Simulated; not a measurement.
# CdAs: one candidate structure, part 3 of 4

Where does CdAs go from the start given, random cell with space group P2/m (No. 10)?

DFT PBE, scalar-relativistic, plane waves, PAW. The steps go on from the part before.

## 4. The relaxation

Contents of input.yaml:

```yaml
crystal:
  lattice:
    - [5.2697964404, 0.0, 0.0]
    - [0.0, 2.8300481863, 0.0]
    - [-0.1635728766, 0.0, 6.1610298463]
  atoms:
    - { symbol: Cd, position: [0.7788733542, 0.5, 0.6508857752] }
    - { symbol: Cd, position: [0.2211266458, 0.5, 0.3491142248] }
    - { symbol: As, position: [0.3005936124, 0.5, 0.8417627825] }
    - { symbol: As, position: [0.6994063876, 0.5, 0.1582372175] }
basis:
  ecutwfc: 420
kpoints:
  mp_grid: { grid: [10, 16, 8] }
hamiltonian:
  xc: pbe
scf:
  occupations: { method: gaussian, width: 0.1 }
output:
  forces: true
  stress: true
  eigenvalues: true
relax:
  adjacent_minimum: "off"
  f_tol: 0.01
  max_steps: 80
  cell: { stress_tol: 0.05 }
```

Started as:

```bash
> dft run input.yaml --threads 1 --pin off --max-ram 2560MiB --backend cpu --events-out ev --progress --plain --runs-dir out
```

The log of the run:

```text
Warning: RAYON_NUM_THREADS=1 ignored (pool sized by the plan → 1); use --threads N
Engine: dft, x86_64-unknown-linux-gnu
Pseudopotentials: kind: paw
Pseudopotential: Cd, paw, valence charge 20, recommended cutoff 420 eV (normal), Cd.paw
Pseudopotential: As, paw, valence charge 15, recommended cutoff 420 eV (normal), As.paw
Functional definition: PBE
  parameter kappa = 0.804
  parameter beta = 0.06672455060314922
  exchange = pbe_x(kappa = kappa, mu = beta*pi^2/3)
  correlation = pbe_c(beta = beta)
Crystal: 4 atoms, lattice volume = 91.884 Å³
Basis set: ecut = 420 eV, 1799 PW (Γ), exchange–correlation on 72×40×90 points (8 copies of the dense FFT grid, shifted against one another)
Bands: 42, of which v1, the nominal top of the filled ones, is band 35 counted from 1 (34 counted from 0)
Symmetry: 4 space group operations
Space group: P2/m (ITA 10), of the structure as read, at distance tolerance 4.5e-5 Å
k-points: 378 of 1280
Non-local potential: Cd, projectors of the file, l = 0: 3, l = 1: 2, l = 2: 2, l = 3: 1
Non-local potential: As, projectors of the file, l = 0: 2, l = 1: 2, l = 2: 3, l = 3: 1
PAW form: soft (Blöchl's): semilocal exchange-correlation on the pseudo side does not see the compensation charge
PAW one-centre angular grid: Cd, 590 points (default); XC on 64 Gauss nodes
PAW one-centre angular grid: As, 590 points (default); XC on 64 Gauss nodes
Initial density: superposition of atomic densities (neutral atoms: chi_scale 0, normalization atom), corrected by the library's trained network
Initial wavefunctions: pseudopotential atomic-orbital guess
Functional: x = pbe(κ = 0.804, μ = 0.2195149727645171), c = pbe(β = 0.06672455060314922)
SCF iter   1: F=—  HF=-26220.406163 eV  |F-HF|=—  |Δ(HF+E_count)|=         —  Δρ=1.95e-3  dr2=9.81e-3  ethr=1.77e-3  ⟨swp⟩=6.3  Hψ=56208  notcnv=0  defer=31
preconditioner: auto → Kerker (q_TF=auto, 2.607 Å⁻¹)  [metal: Δε(μ)=0.011 eV  Ē_g=11.068 eV  σ=0.100 eV  W_gap=0.06  n_scr=28 (ndim 8)  ℏωp=22.6 eV  f_vac=0.008  D(μ)=1.68/eV (n_scr^D=8)]
SCF iter   2: F=—  HF=-26220.405640 eV  |F-HF|=—  |Δ(HF+E_count)|=   5.23e-4  Δρ=1.24e-3  dr2=4.55e-3  ethr=1.40e-5  ⟨swp⟩=1.8  Hψ=19459  notcnv=0  defer=40
SCF iter   3: F=—  HF=-26220.404671 eV  |F-HF|=—  |Δ(HF+E_count)|=   9.69e-4  Δρ=3.20e-4  dr2=1.93e-4  ethr=6.50e-6  ⟨swp⟩=2.0  Hψ=16878  notcnv=0  defer=40
SCF iter   4: F=—  HF=-26220.404615 eV  |F-HF|=—  |Δ(HF+E_count)|=   5.57e-5  Δρ=1.79e-4  dr2=3.34e-5  ethr=2.76e-7  ⟨swp⟩=2.0  Hψ=25500  notcnv=0  defer=40
SCF iter   5: F=—  HF=-26220.404636 eV  |F-HF|=—  |Δ(HF+E_count)|=   2.08e-5  Δρ=6.16e-5  dr2=8.19e-6  ethr=4.78e-8  ⟨swp⟩=2.0  Hψ=25480  notcnv=0  defer=40
SCF iter   6: F=—  HF=-26220.404634 eV  |F-HF|=—  |Δ(HF+E_count)|=   1.51e-6  Δρ=2.74e-5  dr2=1.22e-6  ethr=1.17e-8  ⟨swp⟩=2.0  Hψ=25576  notcnv=0  defer=40
SCF iter   7: F=—  HF=-26220.404634 eV  |F-HF|=—  |Δ(HF+E_count)|=   2.44e-8  Δρ=1.02e-5  dr2=1.92e-7  ethr=1.75e-9  ⟨swp⟩=2.5  Hψ=23162  notcnv=0  defer=40
SCF iter   8: F=-26220.404634 eV  HF=-26220.404634 eV  |F-HF|=8.72e-9  |Δ(HF+E_count)|=   5.32e-9  Δρ=2.97e-6  dr2=2.20e-8  ethr=1.43e-10  ⟨swp⟩=8.1  Hψ=60065  notcnv=0
SCF 1 converged in 8 iterations: F = -26220.404634 eV  dr2 = 2.20e-8
relax step   1: F+E_penalty+E_count = -26220.40463444 eV  Δ(F+E_penalty+E_count) = +0.000e0 eV  max|allowed force component| = 1.501e-1 eV/Å  Δτ_max = 0.0000 Å  P = +0.092 GPa  Ω = 91.884 Å³  (8 SCF iters, dr2 threshold 1.00e-7 eV, accepted)
Crystal: 4 atoms, lattice volume = 92.767 Å³
Basis set: ecut = 420 eV, 1791 PW (Γ), exchange–correlation on 72×40×90 points (8 copies of the dense FFT grid, shifted against one another)
Initial density: handed on by an earlier stage of this run
Initial wavefunctions: those handed on with the density
iter 1 solved again at ethr=2.28e-5 eV; its pass at ethr=3.10e-3 eV (dr2=1.60e-2 eV) is discarded
SCF iter   1: F=—  HF=-26220.451744 eV  |F-HF|=—  |Δ(HF+E_count)|=         —  Δρ=3.96e-3  dr2=1.63e-2  ethr=2.28e-5  ⟨swp⟩=1.2  Hψ=72583  notcnv=0
preconditioner: auto → LDOS  [metal: Δε(μ)=0.005 eV  Ē_g=11.020 eV  σ=0.100 eV  W_gap=0.03  n_scr=28 (ndim 8)  ℏωp=22.5 eV  f_vac=0.012  D(μ)=1.71/eV (n_scr^D=8)  β→1.0]
SCF iter   2: F=—  HF=-26220.451142 eV  |F-HF|=—  |Δ(HF+E_count)|=   6.02e-4  Δρ=2.70e-3  dr2=1.39e-2  ethr=2.28e-5  ⟨swp⟩=2.0  Hψ=28689  notcnv=0
SCF iter   3: F=—  HF=-26220.447043 eV  |F-HF|=—  |Δ(HF+E_count)|=   4.10e-3  Δρ=3.76e-4  dr2=1.14e-4  ethr=1.98e-5  ⟨swp⟩=2.2  Hψ=24370  notcnv=0
SCF iter   4: F=—  HF=-26220.447066 eV  |F-HF|=—  |Δ(HF+E_count)|=   2.30e-5  Δρ=1.50e-4  dr2=2.05e-5  ethr=1.62e-7  ⟨swp⟩=2.0  Hψ=26641  notcnv=0
SCF iter   5: F=—  HF=-26220.447064 eV  |F-HF|=—  |Δ(HF+E_count)|=   2.11e-6  Δρ=2.91e-5  dr2=5.83e-7  ethr=2.93e-8  ⟨swp⟩=2.4  Hψ=25278  notcnv=0
SCF iter   6: F=-26220.447064 eV  HF=-26220.447064 eV  |F-HF|=5.60e-8  |Δ(HF+E_count)|=   5.27e-7  Δρ=1.39e-5  dr2=1.28e-7  ethr=5.71e-10  ⟨swp⟩=5.9  Hψ=68817  notcnv=0
SCF 2 converged in 6 iterations: F = -26220.447064 eV  dr2 = 1.28e-7
relax step   2: F+E_penalty+E_count = -26220.44706427 eV  Δ(F+E_penalty+E_count) = -4.243e-2 eV  max|allowed force component| = 9.388e-2 eV/Å  Δτ_max = 0.0623 Å  P = +0.197 GPa  Ω = 92.767 Å³  energy of the carried Pulay correction = -2.270e-4 eV  (6 SCF iters, dr2 threshold 4.00e-7 eV, accepted)
Crystal: 4 atoms, lattice volume = 94.976 Å³
Basis set: ecut = 420 eV, 1851 PW (Γ), exchange–correlation on 72×40×90 points (8 copies of the dense FFT grid, shifted against one another)
iter 1 solved again at ethr=7.75e-5 eV; its pass at ethr=3.10e-3 eV (dr2=5.43e-2 eV) is discarded
SCF iter   1: F=—  HF=-26220.525534 eV  |F-HF|=—  |Δ(HF+E_count)|=         —  Δρ=7.51e-3  dr2=5.47e-2  ethr=7.75e-5  ⟨swp⟩=1.5  Hψ=89307  notcnv=0
preconditioner: auto → LDOS  [metal: Δε(μ)=0.006 eV  Ē_g=10.986 eV  σ=0.100 eV  W_gap=0.03  n_scr=28 (ndim 8)  ℏωp=22.2 eV  f_vac=0.025  D(μ)=1.64/eV (n_scr^D=8)  β→1.0]
SCF iter   2: F=—  HF=-26220.523197 eV  |F-HF|=—  |Δ(HF+E_count)|=   2.34e-3  Δρ=4.83e-3  dr2=4.62e-2  ethr=7.75e-5  ⟨swp⟩=3.0  Hψ=31472  notcnv=0  defer=1
SCF iter   3: F=—  HF=-26220.509381 eV  |F-HF|=—  |Δ(HF+E_count)|=   1.38e-2  Δρ=7.44e-4  dr2=5.44e-4  ethr=6.59e-5  ⟨swp⟩=2.2  Hψ=25095  notcnv=0  defer=3
SCF iter   4: F=—  HF=-26220.509390 eV  |F-HF|=—  |Δ(HF+E_count)|=   8.78e-6  Δρ=2.80e-4  dr2=8.19e-5  ethr=7.78e-7  ⟨swp⟩=2.1  Hψ=28674  notcnv=0  defer=3
SCF iter   5: F=—  HF=-26220.509396 eV  |F-HF|=—  |Δ(HF+E_count)|=   6.31e-6  Δρ=5.74e-5  dr2=2.97e-6  ethr=1.17e-7  ⟨swp⟩=2.0  Hψ=23844  notcnv=0  defer=3
SCF iter   6: F=-26220.509398 eV  HF=-26220.509398 eV  |F-HF|=2.78e-7  |Δ(HF+E_count)|=   2.41e-6  Δρ=1.85e-5  dr2=3.90e-7  ethr=5.71e-10  ⟨swp⟩=7.3  Hψ=84459  notcnv=0
SCF 3 converged in 6 iterations: F = -26220.509398 eV  dr2 = 3.90e-7
relax step   3: F+E_penalty+E_count = -26220.50939798 eV  Δ(F+E_penalty+E_count) = -6.233e-2 eV  max|allowed force component| = 1.426e-1 eV/Å  Δτ_max = 0.1245 Å  P = +0.382 GPa  Ω = 94.976 Å³  energy of the carried Pulay correction = -7.862e-4 eV  (6 SCF iters, dr2 threshold 4.00e-7 eV, accepted)
[... from here on, the SCF cycles and remarks between the steps are left out ...]
relax step   4: F+E_penalty+E_count = -26220.53694739 eV  Δ(F+E_penalty+E_count) = -2.755e-2 eV  max|allowed force component| = 3.894e-1 eV/Å  Δτ_max = 0.1952 Å  P = +0.464 GPa  Ω = 97.400 Å³  energy of the carried Pulay correction = -1.385e-3 eV  (7 SCF iters, dr2 threshold 4.00e-7 eV, accepted)
relax step   5: F+E_penalty+E_count = -26220.60050901 eV  Δ(F+E_penalty+E_count) = -6.356e-2 eV  max|allowed force component| = 9.333e-2 eV/Å  Δτ_max = 0.1834 Å  P = -0.690 GPa  Ω = 100.132 Å³  energy of the carried Pulay correction = -2.041e-3 eV  (7 SCF iters, dr2 threshold 4.00e-7 eV, accepted)
relax step   6: F+E_penalty+E_count = -26220.60970235 eV  Δ(F+E_penalty+E_count) = -9.193e-3 eV  max|allowed force component| = 1.150e-1 eV/Å  Δτ_max = 0.1449 Å  P = +1.158 GPa  Ω = 96.396 Å³  energy of the carried Pulay correction = -1.139e-3 eV  (7 SCF iters, dr2 threshold 4.00e-7 eV, accepted)
relax step   7: F+E_penalty+E_count = -26220.58177355 eV  Δ(F+E_penalty+E_count) = +2.793e-2 eV  max|allowed force component| = 3.879e-1 eV/Å  Δτ_max = 0.1417 Å  P = -0.487 GPa  Ω = 97.606 Å³  energy of the carried Pulay correction = -1.435e-3 eV  (7 SCF iters, dr2 threshold 4.00e-7 eV, rejected (line search))
relax step   8: F+E_penalty+E_count = -26220.62354408 eV  Δ(F+E_penalty+E_count) = -1.384e-2 eV  max|allowed force component| = 1.011e-1 eV/Å  Δτ_max = 0.0549 Å  P = -0.023 GPa  Ω = 97.996 Å³  energy of the carried Pulay correction = -1.529e-3 eV  (11 SCF iters, accepted)
relax step   9: F+E_penalty+E_count = -26220.63218724 eV  Δ(F+E_penalty+E_count) = -8.643e-3 eV  max|allowed force component| = 1.865e-2 eV/Å  Δτ_max = 0.0988 Å  P = -0.371 GPa  Ω = 97.320 Å³  energy of the carried Pulay correction = -1.365e-3 eV  (7 SCF iters, dr2 threshold 4.00e-7 eV, accepted)
relax step  10: F+E_penalty+E_count = -26220.64753684 eV  Δ(F+E_penalty+E_count) = -1.535e-2 eV  max|allowed force component| = 5.515e-2 eV/Å  Δτ_max = 0.1463 Å  P = -0.410 GPa  Ω = 95.278 Å³  energy of the carried Pulay correction = -8.616e-4 eV  (7 SCF iters, dr2 threshold 4.00e-7 eV, accepted)
relax step  11: F+E_penalty+E_count = -26220.60149452 eV  Δ(F+E_penalty+E_count) = +4.604e-2 eV  max|allowed force component| = 2.586e-1 eV/Å  Δτ_max = 0.1173 Å  P = +1.963 GPa  Ω = 90.389 Å³  energy of the carried Pulay correction = +3.897e-4 eV  (8 SCF iters, dr2 threshold 4.00e-7 eV, rejected (line search))
relax step  12: F+E_penalty+E_count = -26220.64741255 eV  Δ(F+E_penalty+E_count) = +1.243e-4 eV  max|allowed force component| = 7.021e-2 eV/Å  Δτ_max = 0.0486 Å  P = -0.130 GPa  Ω = 94.526 Å³  energy of the carried Pulay correction = -6.735e-4 eV  (11 SCF iters, rejected (line search))
relax step  13: F+E_penalty+E_count = -26220.65007262 eV  Δ(F+E_penalty+E_count) = -2.536e-3 eV  max|allowed force component| = 2.586e-2 eV/Å  Δτ_max = 0.0080 Å  P = +0.054 GPa  Ω = 94.494 Å³  energy of the carried Pulay correction = -6.652e-4 eV  (10 SCF iters, accepted)
relax step  14: F+E_penalty+E_count = -26220.65106404 eV  Δ(F+E_penalty+E_count) = -9.914e-4 eV  max|allowed force component| = 9.414e-3 eV/Å  Δτ_max = 0.0132 Å  P = -0.028 GPa  Ω = 94.223 Å³  energy of the carried Pulay correction = -5.970e-4 eV  (6 SCF iters, dr2 threshold 1.35e-7 eV, accepted)
relax step  15: F+E_penalty+E_count = -26220.65141920 eV  Δ(F+E_penalty+E_count) = -3.552e-4 eV  max|allowed force component| = 1.274e-2 eV/Å  Δτ_max = 0.0296 Å  P = +0.011 GPa  Ω = 93.771 Å³  energy of the carried Pulay correction = -4.828e-4 eV  (8 SCF iters, dr2 threshold 2.09e-8 eV, accepted)
relax step  16: F+E_penalty+E_count = -26220.65155122 eV  Δ(F+E_penalty+E_count) = -1.320e-4 eV  max|allowed force component| = 1.689e-2 eV/Å  Δτ_max = 0.0199 Å  P = +0.039 GPa  Ω = 93.708 Å³  energy of the carried Pulay correction = -4.670e-4 eV  (7 SCF iters, dr2 threshold 1.52e-7 eV, accepted)
relax step  17: F+E_penalty+E_count = -26220.65168616 eV  Δ(F+E_penalty+E_count) = -1.349e-4 eV  max|allowed force component| = 3.211e-3 eV/Å  Δτ_max = 0.0143 Å  P = -0.000 GPa  Ω = 93.889 Å³  energy of the carried Pulay correction = -5.128e-4 eV  (7 SCF iters, dr2 threshold 7.68e-8 eV, accepted)
relax step  18: F+E_penalty+E_count = -26220.65173590 eV  Δ(F+E_penalty+E_count) = -4.974e-5 eV  max|allowed force component| = 1.071e-3 eV/Å  Δτ_max = 0.0037 Å  P = -0.009 GPa  Ω = 93.855 Å³  energy of the carried Pulay correction = -5.041e-4 eV  (7 SCF iters, dr2 threshold 6.59e-9 eV, accepted)
relax step  19: F+E_penalty+E_count = -26220.68019997 eV  Δ(F+E_penalty+E_count) = -2.846e-2 eV  max|allowed force component| = 1.240e-3 eV/Å  Δτ_max = 0.0000 Å  P = +0.552 GPa  Ω = 93.855 Å³  stress off target by 1.52e0 GPa  SCF on the basis re-selected at this cell (its energy is not comparable with the rows above)  (8 SCF iters)
relax step  20: F+E_penalty+E_count = -26220.69543356 eV  Δ(F+E_penalty+E_count) = -1.523e-2 eV  max|allowed force component| = 1.286e-1 eV/Å  Δτ_max = 0.1578 Å  P = +0.108 GPa  Ω = 94.339 Å³  energy of the carried Pulay correction = -1.431e-4 eV  (7 SCF iters, dr2 threshold 4.00e-7 eV, accepted)
relax step  21: F+E_penalty+E_count = -26220.70358645 eV  Δ(F+E_penalty+E_count) = -8.153e-3 eV  max|allowed force component| = 3.772e-2 eV/Å  Δτ_max = 0.0439 Å  P = -0.173 GPa  Ω = 95.479 Å³  energy of the carried Pulay correction = -4.202e-4 eV  (5 SCF iters, dr2 threshold 4.00e-7 eV, accepted)
relax step  22: F+E_penalty+E_count = -26220.70426877 eV  Δ(F+E_penalty+E_count) = -6.823e-4 eV  max|allowed force component| = 1.347e-2 eV/Å  Δτ_max = 0.0152 Å  P = +0.171 GPa  Ω = 94.457 Å³  energy of the carried Pulay correction = -1.649e-4 eV  (6 SCF iters, dr2 threshold 1.39e-7 eV, accepted)
relax step  23: F+E_penalty+E_count = -26220.70449621 eV  Δ(F+E_penalty+E_count) = -2.274e-4 eV  max|allowed force component| = 5.121e-3 eV/Å  Δτ_max = 0.0029 Å  P = -0.024 GPa  Ω = 94.885 Å³  energy of the carried Pulay correction = -2.734e-4 eV  (4 SCF iters, dr2 threshold 2.98e-7 eV, accepted)
iter 1 solved again at ethr=3.60e-8 eV; its pass at ethr=3.10e-3 eV (dr2=2.52e-5 eV) is discarded
SCF iter   1: F=—  HF=-26220.704740 eV  |F-HF|=—  |Δ(HF+E_count)|=         —  Δρ=9.83e-5  dr2=1.37e-6  ethr=3.60e-8  ⟨swp⟩=3.0  Hψ=94452  notcnv=0
preconditioner: auto → LDOS  [metal: Δε(μ)=0.009 eV  Ē_g=11.036 eV  σ=0.100 eV  W_gap=0.05  n_scr=32 (ndim 8)  ℏωp=22.2 eV  f_vac=0.012  D(μ)=1.16/eV (n_scr^D=6)  β→1.0]
SCF iter   2: F=—  HF=-26220.704773 eV  |F-HF|=—  |Δ(HF+E_count)|=   3.29e-5  Δρ=1.25e-5  dr2=8.74e-8  ethr=1.96e-9  ⟨swp⟩=2.0  Hψ=29125  notcnv=0
SCF iter   3: F=—  HF=-26220.704773 eV  |F-HF|=—  |Δ(HF+E_count)|=   1.53e-8  Δρ=8.27e-6  dr2=4.95e-8  ethr=1.25e-10  ⟨swp⟩=2.0  Hψ=29119  notcnv=0
SCF iter   4: F=—  HF=-26220.704773 eV  |F-HF|=—  |Δ(HF+E_count)|=   1.62e-8  Δρ=1.16e-6  dr2=1.03e-9  ethr=7.07e-11  ⟨swp⟩=2.0  Hψ=26688  notcnv=0
SCF iter   5: F=—  HF=-26220.704773 eV  |F-HF|=—  |Δ(HF+E_count)|=  4.73e-11  Δρ=3.44e-7  dr2=9.44e-11  ethr=1.47e-12  ⟨swp⟩=2.0  Hψ=22078  notcnv=0
SCF iter   6: F=-26220.704773 eV  HF=-26220.704773 eV  |F-HF|=7.28e-12  |Δ(HF+E_count)|=  1.09e-11  Δρ=6.92e-8  dr2=4.45e-12  ethr=1.00e-12  ⟨swp⟩=4.0  Hψ=51488  notcnv=0
SCF 24 converged in 6 iterations: F = -26220.704773 eV  dr2 = 4.45e-12
relax step  24: F+E_penalty+E_count = -26220.70477286 eV  Δ(F+E_penalty+E_count) = -2.767e-4 eV  max|allowed force component| = 5.138e-3 eV/Å  Δτ_max = 0.0000 Å  P = -0.025 GPa  Ω = 94.885 Å³  stress off target by 4.37e-2 GPa  SCF on the basis re-selected at this cell (its energy is not comparable with the rows above)  (6 SCF iters)
basis re-selected at this cell: Δ(F+E_penalty+E_count) = -2.767e-4 eV, ΔP = -0.000 GPa vs the last step (what re-selecting the basis moved, of the pressure what is left beyond the Pulay correction that the steps carried, after the strain that the cell walked since its last selection, with what the two solves' SCF thresholds leave and, on support functions, any second-order correction that the steps lacked; it is no measure of the basis error at this ecutwfc). This SCF's stress stands 4.37e-2 GPa from its target on what of the cell is left free (relax.cell.stress_tol is 5.00e-2 GPa) and its largest allowed force component is 5.14e-3 eV/Å (relax.f_tol is 1.00e-2 eV/Å): within both
SCF converged after 6 iterations
Free energy (F): -26220.704773 eV
Harris-Foulkes:  -26220.704773 eV  (|F-HF|=7.28e-12)
Internal energy: -26220.698954 eV  (E = F + TS)
E sigma→0 (E₀):  -26220.701863 eV
Entropy (-TS):   -0.005819 eV (-1.455 meV/atom)
Fermi energy:    10.938691 eV
--- Per-component energies (eV) ---
  E_band       = -1374.686695
  E_kinetic    = 1213.388173
  E_local      = -9932.949268  (includes V_loc(G=0)·N_el)
  E_nonlocal   = -1277.368598
  E_hartree    = 4917.568546
  E_xc         = -511.444585
  E_vxc        = -601.059155  (∫ρ·V_xc dr)
  E_paw        = -11833.840066  (= ΣΔE_a)
  E_vpaw       = -611.834993  (= ΣTr[D̂ρ^β])
  E_aug_tail   = 0.000042  (compensation charges beyond the density's cutoff)
  E_ewald      = -8796.053198
  E_smearing   = -0.005819  (= −TS)
  E_closure    = -0.000000  (closes the sum)
  Σ components = -26220.704773   (vs F -26220.704773, Δ=0.00e0)
--- Forces (eV/Å), atoms counted from 1 ---
  atom   1  Cd    -0.00085741    -0.00000000    -0.00051722
  atom   2  Cd     0.00085741     0.00000000     0.00051722
  atom   3  As     0.00188870     0.00000000     0.00513780
  atom   4  As    -0.00188870    -0.00000000    -0.00513780
  max |Σ_I F_I| component: 0.00e0 eV/Å
--- Stress (GPa, compression-positive) ---
       -0.043293       0.000000       0.002917
        0.000000      -0.006560      -0.000000
        0.002917      -0.000000      -0.023905
  P = ⅓ Tr σ = -0.0246 GPa (-0.246 kbar)
--- Band table (eV; the first three rows and the last of 378) ---
  k-point 0: bands = ["-91.8502", "-91.8499", "-52.9146", "-52.9142", "-52.9044", "-52.8984", "-52.8635", "-52.8635", "-25.0044", "-24.9709", "-24.9558", "-24.9349", "-24.9171", "-24.9136", "-24.9116", "-24.9109", "-24.8887", "-24.8790", "-2.0887", "-0.2157", "1.3676", "1.4271", "2.1271", "2.2122", "2.2630", "2.5767", "2.6436", "2.6487", "2.6786", "2.9352", "5.2156", "7.1889", "7.5758", "7.6654", "8.1328", "13.2590", "13.6626", "14.9701", "16.5361", "17.4460", "17.9545", "18.4293"]
  k-point 1: bands = ["-91.8502", "-91.8499", "-52.9145", "-52.9142", "-52.9044", "-52.8984", "-52.8636", "-52.8633", "-25.0044", "-24.9710", "-24.9558", "-24.9349", "-24.9171", "-24.9136", "-24.9116", "-24.9109", "-24.8887", "-24.8790", "-2.0674", "-0.2497", "1.3702", "1.4260", "2.1397", "2.1714", "2.3094", "2.5784", "2.6406", "2.6517", "2.6768", "2.8313", "5.4345", "6.9697", "7.2000", "7.9279", "8.7036", "11.9335", "14.9905", "15.0051", "16.5033", "16.6249", "17.6529", "18.6364"]
  k-point 2: bands = ["-91.8502", "-91.8499", "-52.9145", "-52.9142", "-52.9042", "-52.8986", "-52.8638", "-52.8632", "-25.0044", "-24.9710", "-24.9558", "-24.9350", "-24.9171", "-24.9136", "-24.9115", "-24.9110", "-24.8886", "-24.8790", "-2.0130", "-0.3319", "1.3753", "1.4238", "2.1252", "2.1579", "2.3693", "2.5828", "2.6294", "2.6367", "2.6556", "2.6721", "6.0064", "6.6869", "6.8204", "8.3243", "9.4986", "10.6999", "15.0430", "15.5202", "15.7427", "16.4216", "17.2064", "19.0625"]
  k-point 377: bands = ["-91.8462", "-91.8460", "-52.9749", "-52.9745", "-52.8993", "-52.8938", "-52.8589", "-52.8584", "-24.9736", "-24.9666", "-24.9498", "-24.9301", "-24.9276", "-24.9159", "-24.9093", "-24.8985", "-24.8872", "-24.8771", "0.5910", "1.7853", "1.8235", "1.9176", "1.9736", "2.0267", "2.2930", "2.3211", "2.3960", "2.4657", "2.9145", "3.0028", "6.2194", "7.6860", "8.4598", "8.6024", "10.6068", "10.7254", "11.6333", "12.9874", "15.4312", "16.3773", "16.9466", "17.3738"]
--- Relaxed structure (22 steps of the walk, 19 accepted, 2 SCFs on fresh bases) ---
  F+E_penalty+E_count = -26220.70477286 eV   max|allowed force component| = 5.138e-3 eV/Å   (the final SCF, on the basis selected at the relaxed cell)
  cell:  # Å, volume = 94.8848 Å³
    - [5.467927198848434, 0.0, -1.1419224997729343]
    - [0.0, 2.857248664598354, 0.0]
    - [-1.5047684049852337, 0.0, 6.387570490369327]
  atoms:
    - { symbol: Cd, position: [0.8645544622136514, 0.5, 0.7274191084715574] }
    - { symbol: Cd, position: [0.13544553778634888, 0.5, 0.27258089152844295] }
    - { symbol: As, position: [0.3915791961768309, 0.5, 0.7815613886070595] }
    - { symbol: As, position: [0.6084208038231691, 0.5, 0.21843861139294052] }
```

It took 67 min on 1 thread of Intel Xeon at 2.50GHz (Skylake/Cascade Lake), shared host; peak memory 1.2 GiB.

The steps of the relaxation:

| step | E - E(step 1) (eV/cell) | largest force component (eV/Å) | pressure (GPa) | volume (Å³) |
| --- | --- | --- | --- | --- |
| 1 | 0.0000 | 0.1501 | 0.09 | 91.88 |
| 2 | -0.0424 | 0.0939 | 0.20 | 92.77 |
| 3 | -0.1048 | 0.1426 | 0.38 | 94.98 |
| 4 | -0.1323 | 0.3894 | 0.46 | 97.40 |
| 5 | -0.1959 | 0.0933 | -0.69 | 100.13 |
| 6 | -0.2051 | 0.1150 | 1.16 | 96.40 |
| 7 | -0.1771 | 0.3880 | -0.49 | 97.61 |
| 8 | -0.2189 | 0.1011 | -0.02 | 98.00 |
| 9 | -0.2276 | 0.0187 | -0.37 | 97.32 |
| 10 | -0.2429 | 0.0551 | -0.41 | 95.28 |
| 11 | -0.1969 | 0.2586 | 1.96 | 90.39 |
| 12 | -0.2428 | 0.0702 | -0.13 | 94.53 |
| 13 | -0.2454 | 0.0259 | 0.05 | 94.49 |
| 14 | -0.2464 | 0.0094 | -0.03 | 94.22 |
| 15 | -0.2468 | 0.0127 | 0.01 | 93.77 |
| 16 | -0.2469 | 0.0169 | 0.04 | 93.71 |
| 17 | -0.2471 | 0.0032 | 0.00 | 93.89 |
| 18 | -0.2471 | 0.0011 | -0.01 | 93.85 |
| 19 | -0.2756 | 0.0012 | 0.55 | 93.85 |
| 20 | -0.2908 | 0.1286 | 0.11 | 94.34 |
| 21 | -0.2990 | 0.0377 | -0.17 | 95.48 |
| 22 | -0.2996 | 0.0135 | 0.17 | 94.46 |
| 23 | -0.2999 | 0.0051 | -0.02 | 94.88 |
| 24 | -0.3001 | 0.0051 | -0.02 | 94.88 |

Step 1 is the start. Steps 19, 24 each repeat the geometry before them on a plane-wave basis chosen anew, so the energy can jump there without any move. Steps 7, 11, 12 were tried and not accepted.

|  | before | after | change |
| --- | --- | --- | --- |
| a (Å) | 5.270 | 5.586 | +6.0 % |
| b (Å) | 2.830 | 2.857 | +1.0 % |
| c (Å) | 6.163 | 6.562 | +6.5 % |
| β (°) | 91.52 | 115.05 | +25.7 % |
| volume (Å³/atom) | 22.97 | 23.72 | +3.3 % |
| shortest distance (Å) | 2.810 | 2.597 | -7.6 % |
| space group (0.01 Å) | P2/m | P2/m | same |

The run keeps the 4 symmetry operations of the start, so it could not have lowered the symmetry.

(Continued in part 4 of 4.)
